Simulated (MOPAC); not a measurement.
# CH6BrClOSi2 (SMILES CO[Si]([SiH3])(Cl)Br): MNDOD

Aim: the adiabatic ionisation energy of CH6BrClOSi2 at MNDOD, from 2 runs. 

The calculation is run with MOPAC 23.2.5.

9 further runs of the same task are left out: 9 set aside as unsound or not needed.

### Step 1. The system as given

CH6BrClOSi2: 12 atoms, total charge 0, spin state singlet. SMILES: `CO[Si]([SiH3])(Cl)Br`. All atoms were displaced at random from a relaxed shape. The run starts from this shape.

Bond lengths: C1–O2 1.417 Å, O2–Si3 1.627 Å, Si3–Si4 2.327 Å, Si3–Cl5 2.047 Å, Si3–Br6 2.228 Å, C1–H7 1.093 Å, C1–H8 1.098 Å, C1–H9 1.060 Å, Si4–H10 1.501 Å, Si4–H11 1.497 Å, Si4–H12 1.469 Å. Some angles: C1–O2–Si3 124.4°, O2–Si3–Si4 108.4°, O2–Si3–Cl5 109.6°, O2–Si3–Br6 110.8°, Si4–Si3–Cl5 111.3°, Si4–Si3–Br6 110.1°, Cl5–Si3–Br6 106.6°, O2–C1–H7 106.3°, O2–C1–H8 111.9°, O2–C1–H9 112.7°.

### Step 2. A structure relaxation at MNDOD

The input, ch6brclosi2.mop:

```
MNDOD BONDS DISP SINGLET CHARGE=0 GNORM=0.02 PRECISE CYCLES=300 EF AUX(PRECISION=9) THREADS=1
CH6BrClOSi2
CO[Si]([SiH3])(Cl)Br
C     -1.500722    -1.483339     0.904898
O     -0.597499    -0.867647     0.004016
Si     0.240511     0.488717     0.325973
Si     1.498798     1.036442    -1.553880
Cl     1.437881     0.186838     1.958386
Br    -1.133502     2.164179     0.843954
H     -1.889478    -2.367807     0.394213
H     -0.996526    -1.830021     1.817103
H     -2.317184    -0.856047     1.157303
H      2.288672     2.273382    -1.238517
H      2.448551    -0.079449    -1.860789
H      0.599804     1.274907    -2.690757
```

Command:

```
$ mopac ch6brclosi2.mop
```

ch6brclosi2.out:

```text
MOPAC v23.2.5
MNDOD CALCULATION RESULTS

 *  MNDOD      - The MNDOD Hamiltonian to be used
 *  SINGLET    - SPIN STATE DEFINED AS A SINGLET
 *
 *
 *
 *                 CHARGE ON SYSTEM = 0
 *
 *
 *
 *  PRECISE    - TIGHTER CRITERIA TO BE USED
 *  EF         - USE EF ROUTINE FOR MINIMUM SEARCH
 *  THREADS=1  - MULTI-THREADING NOT USED
 *  CYCLES=    - DO A MAXIMUM OF 300 STEPS
 *  GNORM      - EXIT WHEN GRADIENT NORM DROPS BELOW 0.020
 *  AUX        - OUTPUT AUXILIARY INFORMATION
 *  DISP       - PRINT DISPERSION AND HYDROGEN BOND ENERGIES
 *  BONDS      - FINAL BOND-ORDER MATRIX TO BE PRINTED
MNDOD BONDS DISP SINGLET CHARGE=0 GNORM=0.02 PRECISE CYCLES=300 EF AUX(PRECISION=9) THREADS=1
 CH6BrClOSi2
 CO[Si]([SiH3])(Cl)Br
   ATOM   CHEMICAL          X               Y               Z
  NUMBER   SYMBOL      (ANGSTROMS)     (ANGSTROMS)     (ANGSTROMS)

     1       C         -1.50072200  *  -1.48333900  *   0.90489800  *
     2       O         -0.59749900  *  -0.86764700  *   0.00401600  *
     3      Si          0.24051100  *   0.48871700  *   0.32597300  *
     4      Si          1.49879800  *   1.03644200  *  -1.55388000  *
     5      Cl          1.43788100  *   0.18683800  *   1.95838600  *
     6      Br         -1.13350200  *   2.16417900  *   0.84395400  *
     7       H         -1.88947800  *  -2.36780700  *   0.39421300  *
     8       H         -0.99652600  *  -1.83002100  *   1.81710300  *
     9       H         -2.31718400  *  -0.85604700  *   1.15730300  *
    10       H          2.28867200  *   2.27338200  *  -1.23851700  *
    11       H          2.44855100  *  -0.07944900  *  -1.86078900  *
    12       H          0.59980400  *   1.27490700  *  -2.69075700  *

          CARTESIAN COORDINATES

    NO.       ATOM           X           Y           Z

     1         C         -1.5007     -1.4833      0.9049
     2         O         -0.5975     -0.8676      0.0040
     3        Si          0.2405      0.4887      0.3260
     4        Si          1.4988      1.0364     -1.5539
     5        Cl          1.4379      0.1868      1.9584
     6        Br         -1.1335      2.1642      0.8440
     7         H         -1.8895     -2.3678      0.3942
     8         H         -0.9965     -1.8300      1.8171
     9         H         -2.3172     -0.8560      1.1573
    10         H          2.2887      2.2734     -1.2385
    11         H          2.4486     -0.0794     -1.8608
    12         H          0.5998      1.2749     -2.6908

           Empirical Formula: C H6 O Si2 Cl Br  =    12 atoms

      MOLECULAR POINT GROUP   :   C1

 SINGLET STATE CALCULATION

      RHF CALCULATION, NO. OF DOUBLY OCCUPIED LEVELS = 19

          Geometry optimization using EF

          DIAGONAL MATRIX USED AS START HESSIAN

 CYCLE:     1 TIME:   0.020 TIME LEFT:  2.00D  GRAD.:   157.951 HEAT: -98.12304
 CYCLE:     2 TIME:   0.020 TIME LEFT:  2.00D  GRAD.:   170.087 HEAT: -100.6869
 CYCLE:     3 TIME:   0.027 TIME LEFT:  2.00D  GRAD.:   102.280 HEAT: -104.7348
 CYCLE:     4 TIME:   0.016 TIME LEFT:  2.00D  GRAD.:    67.100 HEAT: -107.4975
 CYCLE:     5 TIME:   0.027 TIME LEFT:  2.00D  GRAD.:    24.487 HEAT: -108.6129
 CYCLE:     6 TIME:   0.027 TIME LEFT:  2.00D  GRAD.:    16.382 HEAT: -108.8294
 CYCLE:     7 TIME:   0.012 TIME LEFT:  2.00D  GRAD.:    18.294 HEAT: -108.9722
 CYCLE:     8 TIME:   0.016 TIME LEFT:  2.00D  GRAD.:    15.768 HEAT: -109.2265
 CYCLE:     9 TIME:   0.012 TIME LEFT:  2.00D  GRAD.:    12.785 HEAT: -109.5621
 CYCLE:    10 TIME:   0.016 TIME LEFT:  2.00D  GRAD.:    22.792 HEAT: -109.7531
 CYCLE:    11 TIME:   0.016 TIME LEFT:  2.00D  GRAD.:    16.559 HEAT: -109.9798
 CYCLE:    12 TIME:   0.012 TIME LEFT:  2.00D  GRAD.:    11.433 HEAT: -110.1242
 CYCLE:    13 TIME:   0.016 TIME LEFT:  2.00D  GRAD.:    11.239 HEAT: -110.2096
 CYCLE:    14 TIME:   0.012 TIME LEFT:  2.00D  GRAD.:     9.683 HEAT: -110.3511
 CYCLE:    15 TIME:   0.016 TIME LEFT:  2.00D  GRAD.:     5.500 HEAT: -110.4574
 CYCLE:    16 TIME:   0.012 TIME LEFT:  2.00D  GRAD.:     4.957 HEAT: -110.5424
 CYCLE:    17 TIME:   0.016 TIME LEFT:  2.00D  GRAD.:     4.255 HEAT: -110.6003
 CYCLE:    18 TIME:   0.012 TIME LEFT:  2.00D  GRAD.:     2.839 HEAT: -110.6323
 CYCLE:    19 TIME:   0.016 TIME LEFT:  2.00D  GRAD.:     2.324 HEAT: -110.6454
 CYCLE:    20 TIME:   0.012 TIME LEFT:  2.00D  GRAD.:     2.220 HEAT: -110.6544
 CYCLE:    21 TIME:   0.016 TIME LEFT:  2.00D  GRAD.:     1.956 HEAT: -110.6617
 CYCLE:    22 TIME:   0.012 TIME LEFT:  2.00D  GRAD.:     1.617 HEAT: -110.6687
 CYCLE:    23 TIME:   0.016 TIME LEFT:  2.00D  GRAD.:     1.805 HEAT: -110.6766
 CYCLE:    24 TIME:   0.012 TIME LEFT:  2.00D  GRAD.:     2.126 HEAT: -110.6855
 CYCLE:    25 TIME:   0.012 TIME LEFT:  2.00D  GRAD.:     2.153 HEAT: -110.6957
 CYCLE:    26 TIME:   0.016 TIME LEFT:  2.00D  GRAD.:     2.029 HEAT: -110.7083
 CYCLE:    27 TIME:   0.016 TIME LEFT:  2.00D  GRAD.:     1.841 HEAT: -110.7161
 CYCLE:    28 TIME:   0.012 TIME LEFT:  2.00D  GRAD.:     2.442 HEAT: -110.7360
 CYCLE:    29 TIME:   0.016 TIME LEFT:  2.00D  GRAD.:     1.415 HEAT: -110.7420
 CYCLE:    30 TIME:   0.012 TIME LEFT:  2.00D  GRAD.:     0.934 HEAT: -110.7459
 CYCLE:    31 TIME:   0.012 TIME LEFT:  2.00D  GRAD.:     0.239 HEAT: -110.7468
 CYCLE:    32 TIME:   0.016 TIME LEFT:  2.00D  GRAD.:     0.195 HEAT: -110.7469
 CYCLE:    33 TIME:   0.012 TIME LEFT:  2.00D  GRAD.:     0.169 HEAT: -110.7470
 CYCLE:    34 TIME:   0.012 TIME LEFT:  2.00D  GRAD.:     0.164 HEAT: -110.7471
 CYCLE:    35 TIME:   0.016 TIME LEFT:  2.00D  GRAD.:     0.164 HEAT: -110.7472
 CYCLE:    36 TIME:   0.012 TIME LEFT:  2.00D  GRAD.:     0.123 HEAT: -110.7472
 CYCLE:    37 TIME:   0.016 TIME LEFT:  2.00D  GRAD.:     0.132 HEAT: -110.7473
 CYCLE:    38 TIME:   0.012 TIME LEFT:  2.00D  GRAD.:     0.108 HEAT: -110.7473
 CYCLE:    39 TIME:   0.016 TIME LEFT:  2.00D  GRAD.:     0.095 HEAT: -110.7473
 CYCLE:    40 TIME:   0.012 TIME LEFT:  2.00D  GRAD.:     0.099 HEAT: -110.7473
 CYCLE:    41 TIME:   0.012 TIME LEFT:  2.00D  GRAD.:     0.120 HEAT: -110.7474
 CYCLE:    42 TIME:   0.016 TIME LEFT:  2.00D  GRAD.:     0.128 HEAT: -110.7474
 CYCLE:    43 TIME:   0.012 TIME LEFT:  2.00D  GRAD.:     0.122 HEAT: -110.7475
 CYCLE:    44 TIME:   0.012 TIME LEFT:  2.00D  GRAD.:     0.109 HEAT: -110.7475
 CYCLE:    45 TIME:   0.016 TIME LEFT:  2.00D  GRAD.:     0.149 HEAT: -110.7476
 CYCLE:    46 TIME:   0.012 TIME LEFT:  2.00D  GRAD.:     0.108 HEAT: -110.7476
 CYCLE:    47 TIME:   0.016 TIME LEFT:  2.00D  GRAD.:     0.085 HEAT: -110.7477
 CYCLE:    48 TIME:   0.012 TIME LEFT:  2.00D  GRAD.:     0.065 HEAT: -110.7477
 CYCLE:    49 TIME:   0.012 TIME LEFT:  2.00D  GRAD.:     0.061 HEAT: -110.7477
 CYCLE:    50 TIME:   0.012 TIME LEFT:  2.00D  GRAD.:     0.073 HEAT: -110.7477
 CYCLE:    51 TIME:   0.016 TIME LEFT:  2.00D  GRAD.:     0.178 HEAT: -110.7478
 CYCLE:    52 TIME:   0.012 TIME LEFT:  2.00D  GRAD.:     0.146 HEAT: -110.7478
 CYCLE:    53 TIME:   0.012 TIME LEFT:  2.00D  GRAD.:     0.135 HEAT: -110.7479
 CYCLE:    54 TIME:   0.016 TIME LEFT:  2.00D  GRAD.:     0.112 HEAT: -110.7479
 CYCLE:    55 TIME:   0.012 TIME LEFT:  2.00D  GRAD.:     0.094 HEAT: -110.7480
 CYCLE:    56 TIME:   0.012 TIME LEFT:  2.00D  GRAD.:     0.073 HEAT: -110.7480
 CYCLE:    57 TIME:   0.016 TIME LEFT:  2.00D  GRAD.:     0.059 HEAT: -110.7481
 CYCLE:    58 TIME:   0.012 TIME LEFT:  2.00D  GRAD.:     0.044 HEAT: -110.7481
 CYCLE:    59 TIME:   0.012 TIME LEFT:  2.00D  GRAD.:     0.040 HEAT: -110.7481
 CYCLE:    60 TIME:   0.016 TIME LEFT:  2.00D  GRAD.:     0.040 HEAT: -110.7481
 CYCLE:    61 TIME:   0.012 TIME LEFT:  2.00D  GRAD.:     0.047 HEAT: -110.7481
 CYCLE:    62 TIME:   0.012 TIME LEFT:  2.00D  GRAD.:     0.137 HEAT: -110.7481
 CYCLE:    63 TIME:   0.016 TIME LEFT:  2.00D  GRAD.:     0.084 HEAT: -110.7481
 CYCLE:    64 TIME:   0.012 TIME LEFT:  2.00D  GRAD.:     0.047 HEAT: -110.7481
 CYCLE:    65 TIME:   0.016 TIME LEFT:  2.00D  GRAD.:     0.059 HEAT: -110.7482
 CYCLE:    66 TIME:   0.012 TIME LEFT:  2.00D  GRAD.:     0.189 HEAT: -110.7484
 CYCLE:    67 TIME:   0.016 TIME LEFT:  2.00D  GRAD.:     0.376 HEAT: -110.7485
 CYCLE:    68 TIME:   0.012 TIME LEFT:  2.00D  GRAD.:     0.196 HEAT: -110.7487
 CYCLE:    69 TIME:   0.016 TIME LEFT:  2.00D  GRAD.:     0.044 HEAT: -110.7487
 CYCLE:    70 TIME:   0.012 TIME LEFT:  2.00D  GRAD.:     0.029 HEAT: -110.7487
 CYCLE:    71 TIME:   0.012 TIME LEFT:  2.00D  GRAD.:     0.048 HEAT: -110.7487
 CYCLE:    72 TIME:   0.016 TIME LEFT:  2.00D  GRAD.:     0.015 HEAT: -110.7487

     GRADIENT =  0.01546 IS LESS THAN CUTOFF =  0.02000

 -------------------------------------------------------------------------------
 MNDOD BONDS DISP SINGLET CHARGE=0 GNORM=0.02 PRECISE CYCLES=300 EF AUX(PRECISION=9) THREADS=1
 CH6BrClOSi2
 CO[Si]([SiH3])(Cl)Br

     GEOMETRY OPTIMISED USING EIGENVECTOR FOLLOWING (EF).
     SCF FIELD WAS ACHIEVED

                              MNDOD CALCULATION

          FINAL HEAT OF FORMATION =       -110.74873 KCAL/MOL =    -463.37268 KJ/MOL

          TOTAL ENERGY            =     -28239.06802 KCAL/MOL = ELECTRONIC ENERGY + CORE-CORE REPULSION
          ENERGY OF ATOMS         =      28128.31929 KCAL/MOL
                              SUM =       -110.74873 KCAL/MOL
          DISPERSION ENERGY       =          0.00000 KCAL/MOL
                              SUM =       -110.74873 KCAL/MOL = FINAL HEAT OF FORMATION

          TOTAL ENERGY            =      -1224.53788 EV
          ELECTRONIC ENERGY       =      -4130.43900 EV
          CORE-CORE REPULSION     =       2905.90112 EV
          COSMO AREA              =        181.07 SQUARE ANGSTROMS
          COSMO VOLUME            =        187.16 CUBIC ANGSTROMS

          GRADIENT NORM           =          0.01546          =       0.00446 PER ATOM
          IONIZATION POTENTIAL    =         10.950493 EV
          HOMO LUMO ENERGIES (EV) =        -10.950 -0.618
          NO. OF FILLED LEVELS    =         19
          MOLECULAR WEIGHT        =        205.5858         POINT GROUP:  C1

          MOLECULAR DIMENSIONS (Angstroms)

            Atom       Atom       Distance
            H    10    H     7     6.35162
            H    11   Br     6     4.78369
           Cl     5    H    12     4.51514

          SCF CALCULATIONS        =         76

          WALL-CLOCK TIME         =      1.035 SECONDS
          COMPUTATION TIME        =      1.032 SECONDS

   ATOM   CHEMICAL          X               Y               Z
  NUMBER   SYMBOL      (ANGSTROMS)     (ANGSTROMS)     (ANGSTROMS)

     1       C         -1.55608701  *  -1.66657160  *   0.79228102  *
     2       O         -0.63688007  *  -0.89399893  *   0.06852139  *
     3      Si          0.26452092  *   0.52479785  *   0.37665276  *
     4      Si          1.43554040  *   0.99595374  *  -1.52056921  *
     5      Cl          1.54037439  *   0.28833722  *   1.98097798  *
     6      Br         -1.07572390  *   2.27391037  *   0.82481098  *
     7       H         -1.86442248  *  -2.52200730  *   0.14241081  *
     8       H         -1.10837807  *  -2.07999954  *   1.73016554  *
     9       H         -2.46993513  *  -1.08256372  *   1.06461525  *
    10       H          2.17879166  *   2.17246126  *  -1.25666527  *
    11       H          2.30257924  *  -0.09000998  *  -1.79093461  *
    12       H          0.52809142  *   1.19887113  *  -2.58618707  *

                             CARTESIAN COORDINATES

   1    C       -1.556087010    -1.666571603     0.792281016
   2    O       -0.636880072    -0.893998929     0.068521393
   3   Si        0.264520923     0.524797852     0.376652759
   4   Si        1.435540405     0.995953739    -1.520569210
   5   Cl        1.540374387     0.288337219     1.980977985
   6   Br       -1.075723903     2.273910371     0.824810979
   7    H       -1.864422481    -2.522007300     0.142410808
   8    H       -1.108378075    -2.079999544     1.730165539
   9    H       -2.469935133    -1.082563722     1.064615246
  10    H        2.178791663     2.172461261    -1.256665272
  11    H        2.302579237    -0.090009984    -1.790934615
  12    H        0.528091416     1.198871127    -2.586187071

           Empirical Formula: C H6 O Si2 Cl Br  =    12 atoms

      MOLECULAR POINT GROUP   :   C1

                  EIGENVALUES
 -43.04802 -28.74676 -21.94030 -20.39576 -19.65310 -18.80596 -16.74683 -16.67865
 -15.50355 -14.31478 -14.15735 -13.74318 -13.47641 -13.24714 -12.55683 -12.21973
 -11.49370 -11.05697 -10.95049  -0.61811   0.34414   0.68049   1.06205   1.96761
   2.40011   2.48433   3.40087   3.41787   4.37703   5.11425  10.72806  11.10856
  11.58287  11.89281  12.03683  12.39902  12.81361  13.30510  13.46701  14.28340
  19.18781  19.25666  19.32586  19.51621  19.51764  35.43880  35.48880  35.54095
  35.85558  35.85860

              NET ATOMIC CHARGES AND DIPOLE CONTRIBUTIONS

  ATOM NO.   TYPE          CHARGE      No. of ELECS.   s-Pop       p-Pop       d-Pop
    1          C           0.272526        3.7275     1.21450     2.51298
    2          O          -0.427159        6.4272     1.74672     4.68044
    3         Si           0.321855        3.6781     1.12450     2.03005     0.52359
    4         Si           0.835466        3.1645     1.07086     1.92413     0.16954
    5         Cl          -0.120099        7.1201     1.94767     5.14882     0.02360
    6         Br          -0.195276        7.1953     1.94134     5.24259     0.01134
    7          H           0.015633        0.9844     0.98437
    8          H          -0.010326        1.0103     1.01033
    9          H          -0.006658        1.0067     1.00666
   10          H          -0.228792        1.2288     1.22879
   11          H          -0.230388        1.2304     1.23039
   12          H          -0.226782        1.2268     1.22678
 DIPOLE           X         Y         Z       TOTAL
 POINT-CHG.     0.036    -1.484    -0.469     1.556
 HYBRID        -0.224    -0.360     0.321     0.532
 SUM           -0.188    -1.844    -0.148     1.859

          ATOMIC ORBITAL ELECTRON POPULATIONS

     Atom    s        px        py        pz      x^2-y^2     xz        z^2       yz        xy
    1  C   1.21450   0.81064   0.84390   0.85845
    2  O   1.74672   1.55988   1.48514   1.63542
    3 Si   1.12450   0.67092   0.58436   0.77478   0.11859   0.09304   0.10024   0.10639   0.10533
    4 Si   1.07086   0.63873   0.63089   0.65451   0.01538   0.05108   0.03693   0.01786   0.04829
    5 Cl   1.94767   1.69067   1.88456   1.57360   0.00244   0.00811   0.00617   0.00324   0.00363
    6 Br   1.94134   1.72959   1.60830   1.90470   0.00266   0.00141   0.00158   0.00170   0.00400
    7  H   0.98437
    8  H   1.01033
    9  H   1.00666
   10  H   1.22879
   11  H   1.23039
   12  H   1.22678

          BONDING CONTRIBUTION OF EACH M.O.

  1.0897  1.5492  1.0537  0.9277  1.5470  1.8659  1.2936  1.4075  0.9089  1.8074
  1.8636  1.4427  1.2660  0.9872  1.0840  0.6712  0.8571  0.3265  0.7423 -2.1360
 -1.7290 -1.5767 -1.7319 -1.7942 -1.4654 -1.4557 -1.9282 -1.9231 -2.0870 -1.7650
 -0.2162 -0.1761 -0.2973 -0.3534 -0.3325 -0.3375 -0.1911 -0.2640 -0.3355 -0.4598
 -0.0414 -0.0244 -0.0281 -0.0037 -0.0042 -0.0150 -0.0090 -0.0082 -0.0009 -0.0012

            (VALENCIES)   BOND ORDERS

     1  C     (3.821)     7  H 0.957     9  H 0.952     8  H 0.951     2  O 0.890     3 Si 0.055

     2  O     (2.203)     3 Si 1.141     1  C 0.890     5 Cl 0.048     6 Br 0.043     4 Si 0.030     8  H 0.021
                          9  H 0.020

     3 Si     (4.473)     5 Cl 1.196     2  O 1.141     6 Br 1.044     4 Si 0.943     1  C 0.055    10  H 0.028
                         11  H 0.025    12  H 0.024     7  H 0.012

     4 Si     (3.788)     3 Si 0.943    12  H 0.901    10  H 0.899    11  H 0.898     6 Br 0.054     5 Cl 0.053
                          2  O 0.030

     5 Cl     (1.359)     3 Si 1.196     4 Si 0.053     6 Br 0.050     2  O 0.048

     6 Br     (1.205)     3 Si 1.044     4 Si 0.054     5 Cl 0.050     2  O 0.043

     7  H     (1.000)     1  C 0.957     3 Si 0.012     8  H 0.011     9  H 0.011

     8  H     (1.000)     1  C 0.951     2  O 0.021     9  H 0.013     7  H 0.011

     9  H     (1.000)     1  C 0.952     2  O 0.020     8  H 0.013     7  H 0.011

    10  H     (0.948)     4 Si 0.899     3 Si 0.028

    11  H     (0.947)     4 Si 0.898     3 Si 0.025

    12  H     (0.949)     4 Si 0.901     3 Si 0.024

 *                    *
 * JOB ENDED NORMALLY *
 *                    *

 TOTAL JOB TIME:             1.04 SECONDS

 == MOPAC DONE ==
```

It took 1.4 s on 1 thread of Arm Neoverse N1, shared host.

The path in brief:

```tsv
step	energy from the first frame kept (eV)	largest force (eV/Å)
0	0.0000	4.0301
3	-0.4065	1.9915
6	-0.4705	0.4055
9	-0.5043	0.5282
12	-0.5241	0.2291
15	-0.5386	0.1115
18	-0.5430	0.0540
21	-0.5440	0.0313
24	-0.5452	0.0506
27	-0.5470	0.0481
30	-0.5474	0.0043
33	-0.5474	0.0038
36	-0.5474	0.0034
39	-0.5474	0.0020
42	-0.5474	0.0026
45	-0.5475	0.0023
48	-0.5475	0.0015
51	-0.5475	0.0023
54	-0.5475	0.0016
57	-0.5475	0.0010
60	-0.5475	0.0009
63	-0.5475	0.0012
66	-0.5475	0.0100
69	-0.5475	0.0007
71	-0.5475	0.0003
```

After the run. Bond lengths: C1–O2 1.402 Å, O2–Si3 1.709 Å, Si3–Si4 2.279 Å, Si3–Cl5 2.063 Å, Si3–Br6 2.249 Å, C1–H7 1.118 Å, C1–H8 1.118 Å, C1–H9 1.118 Å, Si4–H10 1.416 Å, Si4–H11 1.416 Å, Si4–H12 1.414 Å. Some angles: C1–O2–Si3 135.3°, O2–Si3–Si4 107.0°, O2–Si3–Cl5 111.8°, O2–Si3–Br6 111.6°, Si4–Si3–Cl5 110.7°, Si4–Si3–Br6 108.1°, Cl5–Si3–Br6 107.6°, O2–C1–H7 107.6°, O2–C1–H8 112.0°, O2–C1–H9 111.9°.

[end of part 1 of 2]
